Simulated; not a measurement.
# NaMgCu3: a trial structure relaxed, part 2 of 4

Aim: relax NaMgCu3 from this start, hexagonal perovskite (2H) type (P6_3/mmc, No. 194), and see where it ends.

DFT PBE, scalar-relativistic, plane waves, PAW.

## (3) A loose first relaxation

Edit input.yaml of step 2 so:

```diff
@@ -19,3 +19,3 @@
 kpoints:
-  mp_grid: { grid: [6, 6, 4] }
+  mp_grid: { grid: [3, 3, 4] }
 hamiltonian:
@@ -29 +29,6 @@
   eigenvalues: true
+relax:
+  adjacent_minimum: "off"
+  f_tol: 0.04
+  max_steps: 70
+  cell: { stress_tol: 0.4 }
```

On the command line:

```console
dft run input.yaml --threads 1 --pin off --max-ram 2560MiB --backend cpu --events-out ev --progress --plain --runs-dir out
```

Log:

```text
Warning: RAYON_NUM_THREADS=1 ignored (pool sized by the plan → 1); use --threads N
Engine: dft, aarch64-unknown-linux-gnu
Pseudopotentials: kind: paw
Pseudopotential: Na, paw, valence charge 9, recommended cutoff 420 eV (normal), Na.paw
Pseudopotential: Mg, paw, valence charge 10, recommended cutoff 420 eV (normal), Mg.paw
Pseudopotential: Cu, paw, valence charge 19, recommended cutoff 420 eV (normal), Cu.paw
Functional definition: PBE
  parameter kappa = 0.804
  parameter beta = 0.06672455060314922
  exchange = pbe_x(kappa = kappa, mu = beta*pi^2/3)
  correlation = pbe_c(beta = beta)
Crystal: 10 atoms, lattice volume = 157.936 Å³
Basis set: ecut = 420 eV, 3101 PW (Γ), exchange–correlation on 80×80×72 points (8 copies of the dense FFT grid, shifted against one another)
Bands: 92, of which v1, the nominal top of the filled ones, is band 76 counted from 1 (75 counted from 0)
Symmetry: 24 space group operations
Space group: P63/mmc (ITA 194), of the structure as read, at distance tolerance 5.4e-5 Å
k-points: 9 of 36
Non-local potential: Na, projectors of the file, l = 0: 3, l = 1: 2, l = 2: 1
Non-local potential: Mg, projectors of the file, l = 0: 3, l = 1: 2, l = 2: 1
Non-local potential: Cu, projectors of the file, l = 0: 3, l = 1: 2, l = 2: 3, l = 3: 1
PAW form: soft (Blöchl's): semilocal exchange-correlation on the pseudo side does not see the compensation charge
PAW one-centre angular grid: Na, 110 points (default); XC on 64 Gauss nodes
PAW one-centre angular grid: Mg, 110 points (default); XC on 64 Gauss nodes
PAW one-centre angular grid: Cu, 590 points (default); XC on 64 Gauss nodes
Initial density: superposition of atomic densities (neutral atoms: chi_scale 0, normalization atom), corrected by the library's trained network
Initial wavefunctions: pseudopotential atomic-orbital guess
Functional: x = pbe(κ = 0.804, μ = 0.2195149727645171), c = pbe(β = 0.06672455060314922)
SCF iter   1: F=—  HF=-46554.085823 eV  |F-HF|=—  |Δ(HF+E_count)|=         —  Δρ=6.29e-3  dr2=1.01e-1  ethr=1.77e-3  ⟨swp⟩=5.2  Hψ=3018  notcnv=0  defer=28
preconditioner: auto → LDOS  [metal: Δε(μ)=0.101 eV  Ē_g=11.470 eV  σ=0.100 eV  W_gap=0.46  n_scr=46 (ndim 8)  ℏωp=27.1 eV  f_vac=0.056  D(μ)=2.36/eV (n_scr^D=8)  β→1.0]
SCF iter   2: F=—  HF=-46554.100710 eV  |F-HF|=—  |Δ(HF+E_count)|=   1.49e-2  Δρ=1.10e-2  dr2=1.44e-1  ethr=6.66e-5  ⟨swp⟩=2.6  Hψ=1540  notcnv=0  defer=91
SCF iter   3: F=—  HF=-46554.087565 eV  |F-HF|=—  |Δ(HF+E_count)|=   1.31e-2  Δρ=1.05e-2  dr2=1.02e-1  ethr=6.66e-5  ⟨swp⟩=2.0  Hψ=1474  notcnv=0  defer=91
SCF iter   4: F=—  HF=-46554.063628 eV  |F-HF|=—  |Δ(HF+E_count)|=   2.39e-2  Δρ=2.62e-3  dr2=6.29e-3  ethr=6.66e-5  ⟨swp⟩=2.0  Hψ=1216  notcnv=0  defer=81
SCF iter   5: F=—  HF=-46554.062123 eV  |F-HF|=—  |Δ(HF+E_count)|=   1.51e-3  Δρ=4.99e-4  dr2=2.23e-4  ethr=4.14e-6  ⟨swp⟩=2.0  Hψ=1016  notcnv=0  defer=81
SCF iter   6: F=—  HF=-46554.062090 eV  |F-HF|=—  |Δ(HF+E_count)|=   3.23e-5  Δρ=3.18e-5  dr2=1.05e-6  ethr=1.47e-7  ⟨swp⟩=2.0  Hψ=1041  notcnv=0  defer=81
SCF iter   7: F=—  HF=-46554.062042 eV  |F-HF|=—  |Δ(HF+E_count)|=   4.88e-5  Δρ=1.11e-5  dr2=1.29e-7  ethr=6.91e-10  ⟨swp⟩=3.0  Hψ=1477  notcnv=0  defer=81
SCF iter   8: F=-46554.062042 eV  HF=-46554.062042 eV  |F-HF|=5.17e-10  |Δ(HF+E_count)|=   9.30e-9  Δρ=1.64e-6  dr2=3.01e-9  ethr=6.58e-11  ⟨swp⟩=9.6  Hψ=3913  notcnv=0
SCF 1 converged in 8 iterations: F = -46554.062042 eV  dr2 = 3.01e-9
relax step   1: F+E_penalty+E_count = -46554.06204159 eV  Δ(F+E_penalty+E_count) = +0.000e0 eV  max|allowed force component| = 7.768e0 eV/Å  Δτ_max = 0.0000 Å  P = +39.156 GPa  Ω = 157.936 Å³  (8 SCF iters, dr2 threshold 1.00e-7 eV, accepted)
Crystal: 10 atoms, lattice volume = 168.047 Å³
Basis set: ecut = 420 eV, 3263 PW (Γ), exchange–correlation on 80×80×72 points (8 copies of the dense FFT grid, shifted against one another)
Initial density: handed on by an earlier stage of this run
Initial wavefunctions: those handed on with the density
iter 1 solved again at ethr=3.80e-4 eV; its pass at ethr=3.10e-3 eV (dr2=5.77e-1 eV) is discarded
SCF iter   1: F=—  HF=-46560.933306 eV  |F-HF|=—  |Δ(HF+E_count)|=         —  Δρ=2.12e-2  dr2=5.76e-1  ethr=3.80e-4  ⟨swp⟩=1.2  Hψ=4065  notcnv=0
preconditioner: auto → LDOS  [insulator: Δε(μ)=0.186 eV  Ē_g=10.964 eV  σ=0.100 eV  W_gap=0.79  n_scr=70 (ndim 8)  ℏωp=26.3 eV  f_vac=0.029  D(μ)=2.70/eV (n_scr^D=20)  ε∞_Penn≈6.7  β→1.0]
SCF iter   2: F=—  HF=-46561.507530 eV  |F-HF|=—  |Δ(HF+E_count)|=   5.74e-1  Δρ=5.99e-2  dr2=3.67e0  ethr=3.79e-4  ⟨swp⟩=3.1  Hψ=1786  notcnv=0  recentre
SCF iter   3: F=—  HF=-46560.839579 eV  |F-HF|=—  |Δ(HF+E_count)|=   6.68e-1  Δρ=1.44e-2  dr2=2.67e-1  ethr=3.79e-4  ⟨swp⟩=2.0  Hψ=1693  notcnv=0  defer=89
SCF iter   4: F=—  HF=-46560.776854 eV  |F-HF|=—  |Δ(HF+E_count)|=   6.27e-2  Δρ=1.57e-3  dr2=2.20e-3  ethr=1.75e-4  ⟨swp⟩=2.0  Hψ=1331  notcnv=0  defer=89
SCF iter   5: F=—  HF=-46560.777315 eV  |F-HF|=—  |Δ(HF+E_count)|=   4.61e-4  Δρ=8.06e-4  dr2=7.39e-4  ethr=1.44e-6  ⟨swp⟩=1.0  Hψ=739  notcnv=0  defer=89
SCF iter   6: F=—  HF=-46560.777262 eV  |F-HF|=—  |Δ(HF+E_count)|=   5.36e-5  Δρ=9.55e-5  dr2=1.32e-5  ethr=4.86e-7  ⟨swp⟩=2.0  Hψ=1037  notcnv=0  defer=89
SCF iter   7: F=—  HF=-46560.777271 eV  |F-HF|=—  |Δ(HF+E_count)|=   9.15e-6  Δρ=4.07e-5  dr2=1.73e-6  ethr=8.68e-9  ⟨swp⟩=2.0  Hψ=1066  notcnv=0  defer=89
SCF iter   8: F=-46560.777270 eV  HF=-46560.777271 eV  |F-HF|=1.51e-7  |Δ(HF+E_count)|=   1.19e-7  Δρ=1.20e-5  dr2=1.51e-7  ethr=6.58e-10  ⟨swp⟩=9.1  Hψ=3578  notcnv=0
SCF 2 converged in 8 iterations: F = -46560.777270 eV  dr2 = 1.51e-7
relax step   2: F+E_penalty+E_count = -46560.77727039 eV  Δ(F+E_penalty+E_count) = -6.715e0 eV  max|allowed force component| = 4.607e0 eV/Å  Δτ_max = 0.1233 Å  P = +20.176 GPa  Ω = 168.047 Å³  energy of the carried Pulay correction = -3.615e-3 eV  (8 SCF iters, dr2 threshold 1.00e-6 eV, accepted)
Crystal: 10 atoms, lattice volume = 172.785 Å³
Basis set: ecut = 420 eV, 3385 PW (Γ), exchange–correlation on 80×80×72 points (8 copies of the dense FFT grid, shifted against one another)
iter 1 solved again at ethr=3.11e-4 eV; its pass at ethr=3.10e-3 eV (dr2=4.73e-1 eV) is discarded
SCF iter   1: F=—  HF=-46565.605069 eV  |F-HF|=—  |Δ(HF+E_count)|=         —  Δρ=2.13e-2  dr2=4.79e-1  ethr=3.11e-4  ⟨swp⟩=1.7  Hψ=3615  notcnv=0
preconditioner: auto → Kerker (q_TF=auto, 2.671 Å⁻¹)  [metal: Δε(μ)=0.103 eV  Ē_g=10.439 eV  σ=0.100 eV  W_gap=0.44  n_scr=70 (ndim 8)  ℏωp=25.9 eV  f_vac=0.004  D(μ)=5.44/eV (n_scr^D=40)]
SCF iter   2: F=—  HF=-46565.467059 eV  |F-HF|=—  |Δ(HF+E_count)|=   1.38e-1  Δρ=1.30e-2  dr2=1.76e-1  ethr=3.11e-4  ⟨swp⟩=2.0  Hψ=963  notcnv=0
SCF iter   3: F=—  HF=-46565.423152 eV  |F-HF|=—  |Δ(HF+E_count)|=   4.39e-2  Δρ=8.22e-3  dr2=8.80e-2  ethr=1.16e-4  ⟨swp⟩=2.0  Hψ=1584  notcnv=0
SCF iter   4: F=—  HF=-46565.401841 eV  |F-HF|=—  |Δ(HF+E_count)|=   2.13e-2  Δρ=2.35e-3  dr2=1.68e-2  ethr=5.79e-5  ⟨swp⟩=2.0  Hψ=1269  notcnv=0
SCF iter   5: F=—  HF=-46565.399228 eV  |F-HF|=—  |Δ(HF+E_count)|=   2.61e-3  Δρ=9.79e-4  dr2=1.76e-3  ethr=1.10e-5  ⟨swp⟩=1.3  Hψ=958  notcnv=0
SCF iter   6: F=—  HF=-46565.398737 eV  |F-HF|=—  |Δ(HF+E_count)|=   4.91e-4  Δρ=2.05e-4  dr2=1.27e-4  ethr=1.16e-6  ⟨swp⟩=2.0  Hψ=1373  notcnv=0
SCF iter   7: F=—  HF=-46565.398795 eV  |F-HF|=—  |Δ(HF+E_count)|=   5.83e-5  Δρ=1.66e-4  dr2=4.87e-5  ethr=8.37e-8  ⟨swp⟩=2.2  Hψ=1287  notcnv=0
SCF iter   8: F=—  HF=-46565.398785 eV  |F-HF|=—  |Δ(HF+E_count)|=   1.07e-5  Δρ=3.79e-5  dr2=5.75e-6  ethr=3.20e-8  ⟨swp⟩=2.0  Hψ=1373  notcnv=0
SCF iter   9: F=—  HF=-46565.398784 eV  |F-HF|=—  |Δ(HF+E_count)|=   1.25e-6  Δρ=2.26e-5  dr2=1.84e-6  ethr=3.78e-9  ⟨swp⟩=2.0  Hψ=1065  notcnv=0
SCF iter  10: F=-46565.398783 eV  HF=-46565.398783 eV  |F-HF|=1.42e-7  |Δ(HF+E_count)|=   5.58e-7  Δρ=9.19e-6  dr2=1.47e-7  ethr=6.58e-10  ⟨swp⟩=8.6  Hψ=3679  notcnv=0
SCF 3 converged in 10 iterations: F = -46565.398783 eV  dr2 = 1.47e-7
relax step   3: F+E_penalty+E_count = -46565.39878282 eV  Δ(F+E_penalty+E_count) = -4.622e0 eV  max|allowed force component| = 2.563e0 eV/Å  Δτ_max = 0.1948 Å  P = +8.191 GPa  Ω = 172.785 Å³  energy of the carried Pulay correction = -5.234e-3 eV  (10 SCF iters, dr2 threshold 1.00e-6 eV, accepted)
[... 14 lines left out ...]
relax step   4: F+E_penalty+E_count = -46567.26245072 eV  Δ(F+E_penalty+E_count) = -1.864e0 eV  max|allowed force component| = 1.451e0 eV/Å  Δτ_max = 0.1185 Å  P = +1.223 GPa  Ω = 185.493 Å³  energy of the carried Pulay correction = -9.355e-3 eV  (9 SCF iters, dr2 threshold 1.00e-6 eV, accepted)
[... 13 lines left out ...]
relax step   5: F+E_penalty+E_count = -46567.83465664 eV  Δ(F+E_penalty+E_count) = -5.722e-1 eV  max|allowed force component| = 8.367e-1 eV/Å  Δτ_max = 0.0786 Å  P = +0.068 GPa  Ω = 187.826 Å³  energy of the carried Pulay correction = -1.008e-2 eV  (8 SCF iters, dr2 threshold 1.00e-6 eV, accepted)
[... 13 lines left out ...]
relax step   6: F+E_penalty+E_count = -46568.05585242 eV  Δ(F+E_penalty+E_count) = -2.212e-1 eV  max|allowed force component| = 2.875e-2 eV/Å  Δτ_max = 0.0825 Å  P = +0.117 GPa  Ω = 189.660 Å³  energy of the carried Pulay correction = -1.064e-2 eV  (8 SCF iters, dr2 threshold 1.00e-6 eV, accepted)
[... 11 lines left out ...]
relax step   7: F+E_penalty+E_count = -46568.06164735 eV  Δ(F+E_penalty+E_count) = -5.795e-3 eV  max|allowed force component| = 3.813e-3 eV/Å  Δτ_max = 0.0032 Å  P = -0.067 GPa  Ω = 190.326 Å³  energy of the carried Pulay correction = -1.084e-2 eV  (6 SCF iters, dr2 threshold 6.71e-7 eV, accepted)
[... 15 lines left out ...]
relax step   8: F+E_penalty+E_count = -46568.09690341 eV  Δ(F+E_penalty+E_count) = -3.526e-2 eV  max|allowed force component| = 5.894e-3 eV/Å  Δτ_max = 0.0000 Å  P = +0.360 GPa  Ω = 190.326 Å³  stress off target by 8.08e-1 GPa  SCF on the basis re-selected at this cell (its energy is not comparable with the rows above)  (10 SCF iters)
[... 13 lines left out ...]
relax step   9: F+E_penalty+E_count = -46568.10404635 eV  Δ(F+E_penalty+E_count) = -7.143e-3 eV  max|allowed force component| = 1.964e-2 eV/Å  Δτ_max = 0.0033 Å  P = +0.018 GPa  Ω = 192.260 Å³  energy of the carried Pulay correction = -4.167e-4 eV  (7 SCF iters, dr2 threshold 1.00e-6 eV, accepted)
iter 1 solved again at ethr=7.92e-8 eV; its pass at ethr=3.10e-3 eV (dr2=1.20e-4 eV) is discarded
SCF iter   1: F=—  HF=-46568.100399 eV  |F-HF|=—  |Δ(HF+E_count)|=         —  Δρ=4.07e-4  dr2=7.27e-6  ethr=7.92e-8  ⟨swp⟩=3.0  Hψ=5002  notcnv=0
preconditioner: auto → Kerker (q_TF=auto, 2.624 Å⁻¹)  [metal: Δε(μ)=0.019 eV  Ē_g=9.893 eV  σ=0.100 eV  W_gap=0.11  n_scr=70 (ndim 8)  ℏωp=24.5 eV  f_vac=0.004  D(μ)=8.88/eV (n_scr^D=70)]
SCF iter   2: F=—  HF=-46568.103370 eV  |F-HF|=—  |Δ(HF+E_count)|=   2.97e-3  Δρ=2.07e-4  dr2=1.91e-6  ethr=4.79e-9  ⟨swp⟩=2.0  Hψ=1279  notcnv=0
SCF iter   3: F=—  HF=-46568.104357 eV  |F-HF|=—  |Δ(HF+E_count)|=   9.87e-4  Δρ=1.18e-5  dr2=1.15e-7  ethr=1.26e-9  ⟨swp⟩=2.0  Hψ=1281  notcnv=0
SCF iter   4: F=—  HF=-46568.104359 eV  |F-HF|=—  |Δ(HF+E_count)|=   1.64e-6  Δρ=3.08e-6  dr2=4.51e-8  ethr=7.54e-11  ⟨swp⟩=2.0  Hψ=1218  notcnv=0
SCF iter   5: F=—  HF=-46568.104359 eV  |F-HF|=—  |Δ(HF+E_count)|=   1.92e-8  Δρ=2.15e-6  dr2=2.25e-8  ethr=2.97e-11  ⟨swp⟩=1.0  Hψ=828  notcnv=0
SCF iter   6: F=-46568.104359 eV  HF=-46568.104359 eV  |F-HF|=2.71e-9  |Δ(HF+E_count)|=   8.05e-9  Δρ=1.13e-6  dr2=4.26e-9  ethr=4.21e-12  ⟨swp⟩=3.6  Hψ=2898  notcnv=0
SCF 10 converged in 6 iterations: F = -46568.104359 eV  dr2 = 4.26e-9
relax step  10: F+E_penalty+E_count = -46568.10435872 eV  Δ(F+E_penalty+E_count) = -3.124e-4 eV  max|allowed force component| = 1.963e-2 eV/Å  Δτ_max = 0.0000 Å  P = +0.011 GPa  Ω = 192.260 Å³  stress off target by 2.26e-1 GPa  SCF on the basis re-selected at this cell (its energy is not comparable with the rows above)  (6 SCF iters)
basis re-selected at this cell: Δ(F+E_penalty+E_count) = -3.124e-4 eV, ΔP = -0.007 GPa vs the last step (what re-selecting the basis moved, of the pressure what is left beyond the Pulay correction that the steps carried, after the strain that the cell walked since its last selection, with what the two solves' SCF thresholds leave and, on support functions, any second-order correction that the steps lacked; it is no measure of the basis error at this ecutwfc). This SCF's stress stands 2.26e-1 GPa from its target on what of the cell is left free (relax.cell.stress_tol is 4.00e-1 GPa) and its largest allowed force component is 1.96e-2 eV/Å (relax.f_tol is 4.00e-2 eV/Å): within both
SCF converged after 6 iterations
Free energy (F): -46568.104359 eV
Harris-Foulkes:  -46568.104359 eV  (|F-HF|=2.71e-9)
Internal energy: -46568.059951 eV  (E = F + TS)
E sigma→0 (E₀):  -46568.082155 eV
Entropy (-TS):   -0.044407 eV (-4.441 meV/atom)
Fermi energy:    7.369652 eV
--- Per-component energies (eV) ---
  E_band       = -4176.948666
  E_kinetic    = 2192.929332
  E_local      = -37957.324097  (includes V_loc(G=0)·N_el)
  E_nonlocal   = 2785.666862
  E_hartree    = 16274.682030
  E_xc         = -663.276306
  E_vxc        = -854.518775  (∫ρ·V_xc dr)
  E_paw        = -11113.175384  (= ΣΔE_a)
  E_vpaw       = -2893.064798  (= ΣTr[D̂ρ^β])
  E_aug_tail   = 0.001716  (compensation charges beyond the density's cutoff)
  E_ewald      = -18087.564105
  E_smearing   = -0.044407  (= −TS)
  E_closure    = -0.000000  (closes the sum)
  Σ components = -46568.104359   (vs F -46568.104359, Δ=0.00e0)
--- Forces (eV/Å), atoms counted from 1 ---
  atom   1  Na     0.00000000    -0.00000000     0.00000000
  atom   2  Na     0.00000000     0.00000000     0.00000000
  atom   3  Mg     0.00000000     0.00000000     0.00000000
  atom   4  Mg     0.00000000     0.00000000     0.00000000
  atom   5  Cu    -0.00000000     0.01962988     0.00000000
  atom   6  Cu    -0.01699998     0.00981494     0.00000000
  atom   7  Cu    -0.00000000    -0.01962988     0.00000000
  atom   8  Cu     0.01699998    -0.00981494     0.00000000
  atom   9  Cu    -0.01699998    -0.00981494     0.00000000
  atom  10  Cu     0.01699998     0.00981494     0.00000000
  max |Σ_I F_I| component: 3.82e-17 eV/Å
--- Stress (GPa, compression-positive) ---
       -0.096898      -0.000000       0.000000
        0.000000      -0.096898       0.000000
        0.000000       0.000000       0.226461
  P = ⅓ Tr σ = 0.0109 GPa (0.109 kbar)
--- Band table (eV; the first three rows and the last of 9) ---
  k-point 0: bands = ["-104.6113", "-104.6113", "-104.6033", "-104.6033", "-104.6033", "-104.6033", "-67.6841", "-67.6801", "-62.1278", "-62.1277", "-62.0663", "-62.0663", "-62.0662", "-62.0662", "-61.9536", "-61.9536", "-61.9534", "-61.9534", "-61.9475", "-61.9470", "-61.9399", "-61.9399", "-61.9396", "-61.9396", "-61.9305", "-61.9303", "-44.1721", "-44.1720", "-34.4598", "-34.4424", "-34.4424", "-34.4372", "-34.4372", "-34.4087", "-16.0999", "-16.0999", "-16.0981", "-16.0981", "-16.0913", "-16.0890", "0.9755", "3.1678", "4.1712", "4.2689", "4.2689", "4.2919", "4.4661", "4.4661", "4.6134", "4.6500", "4.9262", "4.9262", "4.9839", "4.9943", "4.9943", "5.2324", "5.2324", "5.3909", "5.3909", "5.4927", "5.4927", "5.4970", "5.4970", "5.5186", "5.5186", "5.5186", "5.5900", "5.5900", "5.7341", "5.9020", "5.9506", "5.9584", "6.0084", "6.2706", "6.8828", "6.8828", "7.2811", "7.2811", "7.4001", "10.5959", "10.5959", "10.8840", "10.8840", "11.1710", "11.1710", "12.3797", "12.4943", "12.6885", "12.6885", "13.5603", "14.1157", "17.0705"]
  k-point 1: bands = ["-104.6112", "-104.6112", "-104.6033", "-104.6033", "-104.6033", "-104.6033", "-67.6835", "-67.6807", "-62.1278", "-62.1277", "-62.0662", "-62.0662", "-62.0662", "-62.0662", "-61.9536", "-61.9536", "-61.9534", "-61.9534", "-61.9474", "-61.9470", "-61.9398", "-61.9398", "-61.9396", "-61.9396", "-61.9304", "-61.9303", "-44.1721", "-44.1720", "-34.4523", "-34.4416", "-34.4416", "-34.4380", "-34.4380", "-34.4162", "-16.0996", "-16.0996", "-16.0984", "-16.0984", "-16.0911", "-16.0894", "1.2281", "2.7881", "4.2008", "4.3045", "4.3045", "4.3235", "4.4445", "4.4445", "4.5249", "4.5614", "4.9155", "4.9155", "4.9535", "4.9535", "5.0275", "5.1357", "5.2984", "5.2984", "5.3966", "5.3966", "5.4937", "5.4937", "5.5117", "5.5117", "5.5186", "5.5186", "5.5451", "5.5891", "5.5891", "5.6937", "5.9178", "5.9541", "6.1157", "6.8111", "7.0492", "7.0492", "7.5673", "7.5673", "8.3655", "8.9417", "8.9417", "9.8788", "9.8788", "11.2830", "12.0714", "13.0767", "13.0767", "14.3787", "14.3787", "14.9632", "15.3252", "16.1105"]
  k-point 2: bands = ["-104.6112", "-104.6112", "-104.6033", "-104.6033", "-104.6033", "-104.6033", "-67.6821", "-67.6821", "-62.1277", "-62.1277", "-62.0662", "-62.0662", "-62.0662", "-62.0662", "-61.9535", "-61.9535", "-61.9535", "-61.9535", "-61.9472", "-61.9472", "-61.9397", "-61.9397", "-61.9397", "-61.9397", "-61.9304", "-61.9304", "-44.1721", "-44.1721", "-34.4398", "-34.4398", "-34.4398", "-34.4398", "-34.4343", "-34.4343", "-16.0990", "-16.0990", "-16.0990", "-16.0990", "-16.0904", "-16.0904", "1.9279", "1.9279", "4.3125", "4.3125", "4.3806", "4.3806", "4.3806", "4.3806", "4.4048", "4.4048", "4.9134", "4.9134", "4.9134", "4.9134", "5.0266", "5.0266", "5.3802", "5.3802", "5.3802", "5.3802", "5.5114", "5.5114", "5.5114", "5.5114", "5.5529", "5.5529", "5.5529", "5.5529", "5.6138", "5.6138", "5.9404", "5.9404", "6.5162", "6.5162", "7.6267", "7.6267", "7.6267", "7.6267", "8.5495", "8.5495", "8.5495", "8.5495", "9.9437", "9.9437", "13.0817", "13.0817", "15.4697", "15.4697", "15.4697", "15.4697", "17.0818", "17.0818"]
  k-point 8: bands = ["-104.6112", "-104.6112", "-104.6033", "-104.6033", "-104.6033", "-104.6033", "-67.6821", "-67.6821", "-62.1276", "-62.1276", "-62.0663", "-62.0663", "-62.0662", "-62.0662", "-61.9535", "-61.9535", "-61.9535", "-61.9535", "-61.9472", "-61.9472", "-61.9397", "-61.9397", "-61.9397", "-61.9397", "-61.9304", "-61.9304", "-44.1721", "-44.1721", "-34.4398", "-34.4398", "-34.4398", "-34.4398", "-34.4343", "-34.4343", "-16.0994", "-16.0994", "-16.0991", "-16.0991", "-16.0902", "-16.0902", "3.1150", "3.1150", "3.1504", "3.1504", "4.4866", "4.4866", "4.5137", "4.5137", "4.6329", "4.6329", "4.7160", "4.7160", "4.9867", "4.9867", "5.0737", "5.0737", "5.0839", "5.0839", "5.1642", "5.1642", "5.2151", "5.2151", "5.3857", "5.3857", "5.5134", "5.5134", "5.5740", "5.5740", "5.6657", "5.6657", "5.7017", "5.7017", "5.7181", "5.7181", "5.7680", "5.7680", "9.3695", "9.3695", "10.0502", "10.0502", "10.3324", "10.3324", "12.5941", "12.5941", "12.9190", "12.9190", "13.2901", "13.2901", "15.0230", "15.0230", "15.3102", "15.3102"]
--- Relaxed structure (8 steps of the walk, 8 accepted, 2 SCFs on fresh bases) ---
  F+E_penalty+E_count = -46568.10435872 eV   max|allowed force component| = 1.963e-2 eV/Å   (the final SCF, on the basis selected at the relaxed cell)
  cell:  # Å, volume = 192.2602 Å³
    - [6.193329862712717, -7.98514209818737e-34, 0.0]
    - [-3.0966649313563583, 5.363580995126004, 0.0]
    - [0.0, 0.0, 5.78775847895497]
  atoms:
    - { symbol: Na, position: [0.3333333333333333, 0.6666666666666667, 0.75] }
    - { symbol: Na, position: [0.6666666666666667, 0.33333333333333326, 0.25] }
    - { symbol: Mg, position: [6.896789157756137e-21, 5.362681343926511e-19, 0.5] }
    - { symbol: Mg, position: [6.896789157755896e-21, 5.362681343926508e-19, -3.143293560168322e-37] }
    - { symbol: Cu, position: [0.20372929519755914, 0.4074585903951183, 0.25] }
    - { symbol: Cu, position: [0.7962707048024408, 0.20372929519755914, 0.75] }
    - { symbol: Cu, position: [0.7962707048024407, 0.5925414096048816, 0.75] }
    - { symbol: Cu, position: [0.2037292951975592, 0.7962707048024407, 0.25] }
    - { symbol: Cu, position: [0.5925414096048816, 0.7962707048024407, 0.25] }
    - { symbol: Cu, position: [0.40745859039511845, 0.20372929519755914, 0.75] }
```

Wall time 1.9 min (1 thread of Arm Neoverse V1, shared host); peak memory 0.52 GiB.

Step by step:

```
step  E - E(step 1) (eV/cell)  largest force component (eV/Å)  pressure (GPa)  volume (Å³)
   1                   0.0000                          7.7677           39.16       157.94
   2                  -6.7152                          4.6068           20.18       168.05
   3                 -11.3367                          2.5633            8.19       172.79
   4                 -13.2004                          1.4507            1.22       185.49
   5                 -13.7726                          0.8367            0.07       187.83
   6                 -13.9938                          0.0287            0.12       189.66
   7                 -13.9996                          0.0038           -0.07       190.33
   8                 -14.0349                          0.0059            0.36       190.33
   9                 -14.0420                          0.0196            0.02       192.26
  10                 -14.0423                          0.0196            0.01       192.26
```

Step 1 is the start. Steps 8, 10 each repeat the geometry before them on a plane-wave basis chosen anew, so the energy can jump there without any move.

|  | before | after | change |
| --- | --- | --- | --- |
| a (Å) | 5.976 | 6.193 | +3.6 % |
| b (Å) | 5.976 | 6.193 | +3.6 % |
| c (Å) | 5.106 | 5.788 | +13.4 % |
| volume (Å³/atom) | 15.79 | 19.23 | +21.7 % |
| shortest distance (Å) | 1.978 | 2.408 | +21.7 % |
| space group (0.01 Å) | P6_3/mmc | P6_3/mmc | same |

Forces and stress were held to the start's 24 operations: a distortion of lower symmetry was not tested.

(Continued in part 3 of 4.)
